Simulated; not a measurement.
# SnC62 defect cell: relaxing the atoms and single point

The task, for SnC62 defect cell: 4 runs in a chain (relaxing the atoms and single point).

Method: DFT LDA, scalar-relativistic, plane waves, PAW.

## Step 1: The system as given

The structure is trigonal, space group R-3m (No. 166). Conventional cell: a = 10.097 Å, b = 10.097 Å, c = 12.367 Å, α = 90.00°, β = 90.00°, γ = 120.00°. Sn (site symmetry -3m) has 6 C at 1.95 Å as nearest neighbours. C (site symmetry m) is surrounded by 3 C at 1.55 Å and 1 Sn at 1.95 Å. C (site symmetry 1) is surrounded by 4 C at 1.55 Å. Around C (site symmetry m) lie 4 C at 1.55 Å. Only part of the 10 independent sites is listed.

The input asks for a charge of -1 e on the cell.

Structure file:

```
Sn C
1.0
     7.14000    0.00000    0.00000
     0.00000    7.14000    0.00000
     0.00000    0.00000    7.14000
Sn C
1 62
Cartesian
  4.0162 4.0162 4.0162
  3.5700 5.3550 5.3550
  5.3550 3.5700 5.3550
  5.3550 5.3550 3.5700
  4.4625 2.6775 2.6775
  2.6775 4.4625 2.6775
  2.6775 2.6775 4.4625
  3.5700 1.7850 5.3550
  3.5700 5.3550 1.7850
  1.7850 3.5700 5.3550
  5.3550 3.5700 1.7850
  1.7850 5.3550 3.5700
  5.3550 1.7850 3.5700
  4.4625 2.6775 6.2475
  4.4625 6.2475 2.6775
  2.6775 4.4625 6.2475
  6.2475 4.4625 2.6775
  2.6775 6.2475 4.4625
  6.2475 2.6775 4.4625
  0.0000 3.5700 3.5700
  3.5700 0.0000 3.5700
  3.5700 3.5700 0.0000
  3.5700 1.7850 1.7850
  1.7850 3.5700 1.7850
  1.7850 1.7850 3.5700
  0.8925 4.4625 4.4625
  4.4625 0.8925 4.4625
  4.4625 4.4625 0.8925
  4.4625 6.2475 6.2475
  6.2475 4.4625 6.2475
  6.2475 6.2475 4.4625
  0.0000 5.3550 5.3550
  5.3550 0.0000 5.3550
  5.3550 5.3550 0.0000
  0.8925 2.6775 2.6775
  2.6775 0.8925 2.6775
  2.6775 2.6775 0.8925
  0.0000 1.7850 5.3550
  0.0000 5.3550 1.7850
  1.7850 0.0000 5.3550
  5.3550 0.0000 1.7850
  1.7850 5.3550 0.0000
  5.3550 1.7850 0.0000
  0.8925 2.6775 6.2475
  0.8925 6.2475 2.6775
  2.6775 0.8925 6.2475
  6.2475 0.8925 2.6775
  2.6775 6.2475 0.8925
  6.2475 2.6775 0.8925
  0.0000 0.0000 3.5700
  0.0000 3.5700 0.0000
  3.5700 0.0000 0.0000
  0.0000 1.7850 1.7850
  1.7850 0.0000 1.7850
  1.7850 1.7850 0.0000
  0.8925 0.8925 4.4625
  0.8925 4.4625 0.8925
  4.4625 0.8925 0.8925
  0.8925 6.2475 6.2475
  6.2475 0.8925 6.2475
  6.2475 6.2475 0.8925
  0.0000 0.0000 0.0000
  0.8925 0.8925 0.8925
```

## Step 2: Ground state, relaxed

Contents of input.yaml:

```yaml
crystal:
  lattice:
    - [7.14, 0.0, 0.0]
    - [0.0, 7.14, 0.0]
    - [0.0, 0.0, 7.14]
  atoms:
    - { symbol: Sn, position: [0.5625, 0.5625, 0.5625] }
    - { symbol: C, position: [0.5, 0.75, 0.75], spin: 0.166667 }
    - { symbol: C, position: [0.75, 0.5, 0.75], spin: 0.166667 }
    - { symbol: C, position: [0.75, 0.75, 0.5], spin: 0.166667 }
    - { symbol: C, position: [0.625, 0.375, 0.375], spin: 0.166667 }
    - { symbol: C, position: [0.375, 0.625, 0.375], spin: 0.166667 }
    - { symbol: C, position: [0.375, 0.375, 0.625], spin: 0.166665 }
    - { symbol: C, position: [0.5, 0.25, 0.75] }
    - { symbol: C, position: [0.5, 0.75, 0.25] }
    - { symbol: C, position: [0.25, 0.5, 0.75] }
    - { symbol: C, position: [0.75, 0.5, 0.25] }
    - { symbol: C, position: [0.25, 0.75, 0.5] }
    - { symbol: C, position: [0.75, 0.25, 0.5] }
    - { symbol: C, position: [0.625, 0.375, 0.875] }
    - { symbol: C, position: [0.625, 0.875, 0.375] }
    - { symbol: C, position: [0.375, 0.625, 0.875] }
    - { symbol: C, position: [0.875, 0.625, 0.375] }
    - { symbol: C, position: [0.375, 0.875, 0.625] }
    - { symbol: C, position: [0.875, 0.375, 0.625] }
    - { symbol: C, position: [0.0, 0.5, 0.5] }
    - { symbol: C, position: [0.5, 0.0, 0.5] }
    - { symbol: C, position: [0.5, 0.5, 0.0] }
    - { symbol: C, position: [0.5, 0.25, 0.25] }
    - { symbol: C, position: [0.25, 0.5, 0.25] }
    - { symbol: C, position: [0.25, 0.25, 0.5] }
    - { symbol: C, position: [0.125, 0.625, 0.625] }
    - { symbol: C, position: [0.625, 0.125, 0.625] }
    - { symbol: C, position: [0.625, 0.625, 0.125] }
    - { symbol: C, position: [0.625, 0.875, 0.875] }
    - { symbol: C, position: [0.875, 0.625, 0.875] }
    - { symbol: C, position: [0.875, 0.875, 0.625] }
    - { symbol: C, position: [0.0, 0.75, 0.75] }
    - { symbol: C, position: [0.75, 0.0, 0.75] }
    - { symbol: C, position: [0.75, 0.75, 0.0] }
    - { symbol: C, position: [0.125, 0.375, 0.375] }
    - { symbol: C, position: [0.375, 0.125, 0.375] }
    - { symbol: C, position: [0.375, 0.375, 0.125] }
    - { symbol: C, position: [0.0, 0.25, 0.75] }
    - { symbol: C, position: [0.0, 0.75, 0.25] }
    - { symbol: C, position: [0.25, 0.0, 0.75] }
    - { symbol: C, position: [0.75, 0.0, 0.25] }
    - { symbol: C, position: [0.25, 0.75, 0.0] }
    - { symbol: C, position: [0.75, 0.25, 0.0] }
    - { symbol: C, position: [0.125, 0.375, 0.875] }
    - { symbol: C, position: [0.125, 0.875, 0.375] }
    - { symbol: C, position: [0.375, 0.125, 0.875] }
    - { symbol: C, position: [0.875, 0.125, 0.375] }
    - { symbol: C, position: [0.375, 0.875, 0.125] }
    - { symbol: C, position: [0.875, 0.375, 0.125] }
    - { symbol: C, position: [0.0, 0.0, 0.5] }
    - { symbol: C, position: [0.0, 0.5, 0.0] }
    - { symbol: C, position: [0.5, 0.0, 0.0] }
    - { symbol: C, position: [0.0, 0.25, 0.25] }
    - { symbol: C, position: [0.25, 0.0, 0.25] }
    - { symbol: C, position: [0.25, 0.25, 0.0] }
    - { symbol: C, position: [0.125, 0.125, 0.625] }
    - { symbol: C, position: [0.125, 0.625, 0.125] }
    - { symbol: C, position: [0.625, 0.125, 0.125] }
    - { symbol: C, position: [0.125, 0.875, 0.875] }
    - { symbol: C, position: [0.875, 0.125, 0.875] }
    - { symbol: C, position: [0.875, 0.875, 0.125] }
    - { symbol: C, position: [0.0, 0.0, 0.0] }
    - { symbol: C, position: [0.125, 0.125, 0.125] }
magnetization:
  spin_polarized: true
total_charge: -1
scf:
  occupations:
    method: explicit
    values: { up: [[1, 1, 1, 1]], down: [[1, 1, 0.5, 0.5]] }
  n_extra_bands: 8
output:
  forces: true
  stress: false
  eigenvalues: true
  populations: true
kpoints:
  mp_grid: { grid: [1, 1, 1] }
hamiltonian:
  xc: lda
relax:
  f_tol: 0.02
  max_steps: 60
```

On the command line:

```bash
> dft run input.yaml --threads 4 --pin off --max-ram 8192MiB --backend cpu --events-out ev --progress --plain --runs-dir out
```

The program printed, cut to the lines that bear on the results:

```text
Warning: RAYON_NUM_THREADS=4 ignored (pool sized by the plan → 4); use --threads N
scf.n_extra_bands = 8 over 132 filled bands (N_el = 263.0): the run solves 140 bands
[...]
Pseudopotentials: kind: paw
Pseudopotential: Sn, paw, valence charge 14, recommended cutoff 420 eV (normal), Sn.paw
Pseudopotential: C, paw, valence charge 4, recommended cutoff 420 eV (normal), C.paw
Functional definition: SPW92
[...]
Crystal: 63 atoms, lattice volume = 363.994 Å³
Basis set: ecut = 420 eV, 7123 PW (Γ)
Bands: 140, of which v1, the nominal top of the filled ones, is band 132 counted from 1 (131 counted from 0)
Symmetry: 2 space group operations
Space group: Cm (ITA 8), of the structure as read, at distance tolerance 7.1e-5 Å
k-points: 1
[...]
Starting moments: Σ|m| = 1 μB on 6 of 63 sites
[...]
SCF iter   1: F=—  HF=-20933.333657 eV  |F-HF|=—  |Δ(HF+E_count)|=         —  Δρ=7.41e-2 (↑7.41e-2 ↓7.26e-2)  dr2=6.54e1  dr2_m=3.12e-2  M=1.000 μB ∫|m|=1.029 μB  β_m=0.30  ethr=3.10e-3  ⟨swp⟩=7.0  Hψ=1384  notcnv=0
[...]
spin=Collinear: Resta preconditioning applied to the charge; magnetization (m = ρ↑ − ρ↓) channel mixes plain (no charge-response kernel on spin).
[...]
spin-set hold released at iteration 5 (site moments contracting): the magnetisation degrees of freedom join the quasi-Newton model from the next iteration; the mixer history was flushed
[...]
    16      C      3.9969     0.0022
    17      C      3.9969     0.0022
    18      C      3.9969     0.0022
    19      C      3.9968     0.0016
    20      C      3.9968     0.0016
    21      C      3.9968     0.0016
    22      C      3.9859    -0.0011
    23      C      3.9859    -0.0011
    24      C      3.9859    -0.0011
    25      C      3.9968     0.0016
    26      C      3.9968     0.0016
    27      C      3.9968     0.0016
    28      C      3.9859    -0.0011
    29      C      3.9859    -0.0011
    30      C      3.9859    -0.0011
    31      C      3.9933     0.0032
    32      C      3.9933     0.0032
    33      C      3.9933     0.0032
    34      C      3.9933     0.0032
    35      C      3.9933     0.0032
    36      C      3.9933     0.0032
    37      C      3.9943     0.0094
    38      C      3.9943     0.0094
    39      C      3.9943     0.0094
    40      C      3.9943     0.0094
    41      C      3.9943     0.0094
    42      C      3.9943     0.0094
    43      C      3.9943     0.0094
    44      C      3.9943     0.0094
    45      C      3.9943     0.0094
    46      C      3.9943     0.0094
    47      C      3.9943     0.0094
    48      C      3.9943     0.0094
    49      C      3.9994     0.0130
    50      C      3.9994     0.0130
    51      C      3.9994     0.0130
    52      C      3.9981     0.0005
    53      C      3.9981     0.0005
    54      C      3.9981     0.0005
    55      C      3.9994     0.0130
    56      C      3.9994     0.0130
    57      C      3.9994     0.0130
    58      C      3.9981     0.0005
    59      C      3.9981     0.0005
    60      C      3.9981     0.0005
    61      C      3.9960     0.0020
    62      C      3.9960     0.0020
  spilling = 0.003282 (of n_electrons = 263.000000)
```

Wall time 5.2 s (4 threads of AMD EPYC 9R45 (Zen 5), shared host); peak memory 0.67 GiB.

The steps of the relaxation:

```csv
step,energy from step 1 (eV/cell),largest force component (eV/Å)
1,0.0000,4.2496
2,-3.7466,0.8574
3,-3.9512,0.4348
4,-4.0111,0.0397
5,-4.0116,0.0050
```

Step 1 is the start.

## Step 3: Eu to eg, vertical

It takes the final geometry of step 2.

Contents of input.yaml:

```yaml
crystal:
  lattice:
    - [7.14, 0.0, 0.0]
    - [0.0, 7.14, 0.0]
    - [0.0, 0.0, 7.14]
  atoms:
    - { symbol: Sn, position: [0.5625000297, 0.5625000297, 0.5625000422] }
    - { symbol: C, position: [0.4801089275, 0.761815716, 0.7618157245], spin: 0.166667 }
    - { symbol: C, position: [0.761815716, 0.4801089275, 0.7618157245], spin: 0.166667 }
    - { symbol: C, position: [0.7618156902, 0.7618156902, 0.4801089424], spin: 0.166667 }
    - { symbol: C, position: [0.6448910709, 0.3631843089, 0.3631843082], spin: 0.166667 }
    - { symbol: C, position: [0.3631843089, 0.6448910709, 0.3631843082], spin: 0.166667 }
    - { symbol: C, position: [0.3631843283, 0.3631843283, 0.6448910773], spin: 0.166665 }
    - { symbol: C, position: [0.4974113652, 0.2446805786, 0.7564575163] }
    - { symbol: C, position: [0.4974113619, 0.756457506, 0.2446805712] }
    - { symbol: C, position: [0.2446805786, 0.4974113652, 0.7564575163] }
    - { symbol: C, position: [0.756457506, 0.4974113619, 0.2446805712] }
    - { symbol: C, position: [0.2446805751, 0.7564575268, 0.4974113638] }
    - { symbol: C, position: [0.7564575268, 0.2446805751, 0.4974113638] }
    - { symbol: C, position: [0.6275887166, 0.3685424849, 0.8803194002] }
    - { symbol: C, position: [0.627588688, 0.8803193917, 0.3685424666] }
    - { symbol: C, position: [0.3685424849, 0.6275887166, 0.8803194002] }
    - { symbol: C, position: [0.8803193917, 0.627588688, 0.3685424666] }
    - { symbol: C, position: [0.3685424742, 0.8803194054, 0.6275887277] }
    - { symbol: C, position: [0.8803194054, 0.3685424742, 0.6275887277] }
    - { symbol: C, position: [0.0012047943, 0.5003208568, 0.5003208479] }
    - { symbol: C, position: [0.5003208568, 0.0012047943, 0.5003208479] }
    - { symbol: C, position: [0.5003208658, 0.5003208658, 0.001204786] }
    - { symbol: C, position: [0.5040978605, 0.2516728646, 0.2516728556] }
    - { symbol: C, position: [0.2516728646, 0.5040978605, 0.2516728556] }
    - { symbol: C, position: [0.2516728838, 0.2516728838, 0.5040978589] }
    - { symbol: C, position: [0.123795216, 0.6246791593, 0.6246791617] }
    - { symbol: C, position: [0.6246791593, 0.123795216, 0.6246791617] }
    - { symbol: C, position: [0.6246791527, 0.6246791527, 0.1237952198] }
    - { symbol: C, position: [0.6209020645, 0.873327121, 0.873327115] }
    - { symbol: C, position: [0.873327121, 0.6209020645, 0.873327115] }
    - { symbol: C, position: [0.873327103, 0.873327103, 0.6209020937] }
    - { symbol: C, position: [-0.0027029854, 0.747920933, 0.7479209318] }
    - { symbol: C, position: [0.747920933, -0.0027029854, 0.7479209318] }
    - { symbol: C, position: [0.7479209439, 0.7479209439, -0.002702953] }
    - { symbol: C, position: [0.1277029612, 0.3770790448, 0.377079035] }
    - { symbol: C, position: [0.3770790448, 0.1277029612, 0.377079035] }
    - { symbol: C, position: [0.3770790325, 0.3770790325, 0.1277029184] }
    - { symbol: C, position: [0.0022845672, 0.2460467772, 0.7506146794] }
    - { symbol: C, position: [0.0022845429, 0.7506146606, 0.2460467689] }
    - { symbol: C, position: [0.2460467772, 0.0022845672, 0.7506146794] }
    - { symbol: C, position: [0.7506146606, 0.0022845429, 0.2460467689] }
    - { symbol: C, position: [0.2460467755, 0.750614672, 0.0022845615] }
    - { symbol: C, position: [0.750614672, 0.2460467755, 0.0022845615] }
    - { symbol: C, position: [0.1227154549, 0.3743853496, 0.8789532169] }
    - { symbol: C, position: [0.1227154462, 0.878953232, 0.3743853541] }
    - { symbol: C, position: [0.3743853496, 0.1227154549, 0.8789532169] }
    - { symbol: C, position: [0.878953232, 0.1227154462, 0.3743853541] }
    - { symbol: C, position: [0.3743853523, 0.8789532172, 0.1227154323] }
    - { symbol: C, position: [0.8789532172, 0.3743853523, 0.1227154323] }
    - { symbol: C, position: [0.0009087281, 0.0009087281, 0.4995943131] }
    - { symbol: C, position: [0.0009087423, 0.4995942984, 0.0009087301] }
    - { symbol: C, position: [0.4995942984, 0.0009087423, 0.0009087301] }
    - { symbol: C, position: [0.0029439196, 0.2508124714, 0.2508124726] }
    - { symbol: C, position: [0.2508124714, 0.0029439196, 0.2508124726] }
    - { symbol: C, position: [0.2508124638, 0.2508124638, 0.0029439108] }
    - { symbol: C, position: [0.1240912763, 0.1240912763, 0.6254056843] }
    - { symbol: C, position: [0.1240912612, 0.6254056596, 0.1240912496] }
    - { symbol: C, position: [0.6254056596, 0.1240912612, 0.1240912496] }
    - { symbol: C, position: [0.1220560657, 0.8741875251, 0.8741875301] }
    - { symbol: C, position: [0.8741875251, 0.1220560657, 0.8741875301] }
    - { symbol: C, position: [0.8741875321, 0.8741875321, 0.1220560712] }
    - { symbol: C, position: [-0.0008304978, -0.0008304978, -0.0008304865] }
    - { symbol: C, position: [0.1258304882, 0.1258304882, 0.1258304789] }
magnetization:
  spin_polarized: true
total_charge: -1
scf:
  occupations:
    method: explicit
    values: { up: [[1, 1, 1, 1]], down: [[1, 1, 0.5, 0.5]] }
    excite:
      from: { channel: down, k: 0, band: [v5, v4], track: overlap }
      to: { channel: down, k: 0, band: [v2, v1], track: overlap }
  n_extra_bands: 8
output:
  forces: true
  stress: false
  eigenvalues: true
  populations: true
kpoints:
  mp_grid: { grid: [1, 1, 1] }
hamiltonian:
  xc: lda
```

On the command line:

```bash
> dft run input.yaml --threads 4 --pin off --max-ram 8192MiB --backend cpu --events-out ev --progress --plain --runs-dir out
```

The program printed, cut to the lines that bear on the results:

```text
Warning: RAYON_NUM_THREADS=4 ignored (pool sized by the plan → 4); use --threads N
scf.n_extra_bands = 8 over 132 filled bands (N_el = 263.0): the run solves 140 bands
[...]
[... 4 set-up lines as earlier in the session ...]
[...]
this run first makes a single point of its ground state, on which scf.occupations.excite names its bands
Crystal: 63 atoms, lattice volume = 363.994 Å³
Basis set: ecut = 420 eV, 7123 PW (Γ)
Bands: 140, of which v1, the nominal top of the filled ones, is band 132 counted from 1 (131 counted from 0)
[... 2 set-up lines as earlier in the session ...]
k-points: 1
[...]
Starting moments: Σ|m| = 1 μB on 6 of 63 sites
[...]
    34      C      3.9935     0.0030
    35      C      3.9935     0.0030
    36      C      3.9935     0.0030
    37      C      3.9940     0.0100
    38      C      3.9940     0.0100
    39      C      3.9940     0.0100
    40      C      3.9940     0.0100
    41      C      3.9940     0.0100
    42      C      3.9940     0.0100
    43      C      3.9940     0.0100
    44      C      3.9940     0.0100
    45      C      3.9940     0.0100
    46      C      3.9940     0.0100
    47      C      3.9940     0.0100
    48      C      3.9940     0.0100
    49      C      3.9998     0.0103
    50      C      3.9998     0.0103
    51      C      3.9998     0.0103
    52      C      3.9982     0.0002
    53      C      3.9982     0.0002
    54      C      3.9982     0.0002
    55      C      3.9998     0.0103
    56      C      3.9998     0.0103
    57      C      3.9998     0.0103
    58      C      3.9982     0.0002
    59      C      3.9982     0.0002
    60      C      3.9982     0.0002
    61      C      3.9962     0.0002
    62      C      3.9962     0.0002
  spilling = 0.003331 (of n_electrons = 263.000000)
```

It took 3 s on 4 threads of AMD EPYC 9R45 (Zen 5), shared host; peak memory 0.69 GiB.

## Step 4: Eu to eg, relaxed

It takes the final geometry of step 2.

input.yaml, as its differences from that of step 3:

```diff
@@ -89 +89,4 @@
   xc: lda
+relax:
+  f_tol: 0.02
+  max_steps: 60
```

On the command line:

```bash
> dft run input.yaml --threads 4 --pin off --max-ram 8192MiB --backend cpu --events-out ev --progress --plain --runs-dir out
```

The program printed, cut to the lines that bear on the results:

```text
Warning: RAYON_NUM_THREADS=4 ignored (pool sized by the plan → 4); use --threads N
scf.n_extra_bands = 8 over 132 filled bands (N_el = 263.0): the run solves 140 bands
[...]
[... 4 set-up lines as earlier in the session ...]
[...]
this run first makes a single point of its ground state, on which scf.occupations.excite names its bands
Crystal: 63 atoms, lattice volume = 363.994 Å³
Basis set: ecut = 420 eV, 7123 PW (Γ)
Bands: 140, of which v1, the nominal top of the filled ones, is band 132 counted from 1 (131 counted from 0)
[... 2 set-up lines as earlier in the session ...]
k-points: 1
[...]
Starting moments: Σ|m| = 1 μB on 6 of 63 sites
[...]
    34      C      3.9933     0.0031
    35      C      3.9933     0.0031
    36      C      3.9933     0.0031
    37      C      3.9941     0.0101
    38      C      3.9941     0.0101
    39      C      3.9941     0.0101
    40      C      3.9941     0.0101
    41      C      3.9941     0.0101
    42      C      3.9941     0.0101
    43      C      3.9941     0.0101
    44      C      3.9941     0.0101
    45      C      3.9941     0.0101
    46      C      3.9941     0.0101
    47      C      3.9941     0.0101
    48      C      3.9941     0.0101
    49      C      3.9994     0.0102
    50      C      3.9994     0.0102
    51      C      3.9994     0.0102
    52      C      3.9980     0.0002
    53      C      3.9980     0.0002
    54      C      3.9980     0.0002
    55      C      3.9994     0.0102
    56      C      3.9994     0.0102
    57      C      3.9994     0.0102
    58      C      3.9980     0.0002
    59      C      3.9980     0.0002
    60      C      3.9980     0.0002
    61      C      3.9961     0.0002
    62      C      3.9961     0.0002
  spilling = 0.003335 (of n_electrons = 263.000000)
```

Run time: 6.2 s. Hardware: 4 threads of AMD EPYC 9R45 (Zen 5), shared host; peak memory 0.7 GiB.

The steps of the relaxation:

```csv
step,E - E(step 1) (eV/cell),largest force component (eV/Å)
1,0.0000,0.3723
2,-0.0318,0.1084
3,-0.0350,0.0276
4,-0.0353,0.0017
```

Step 1 is the start.

(Continued in part 2 of 2.)
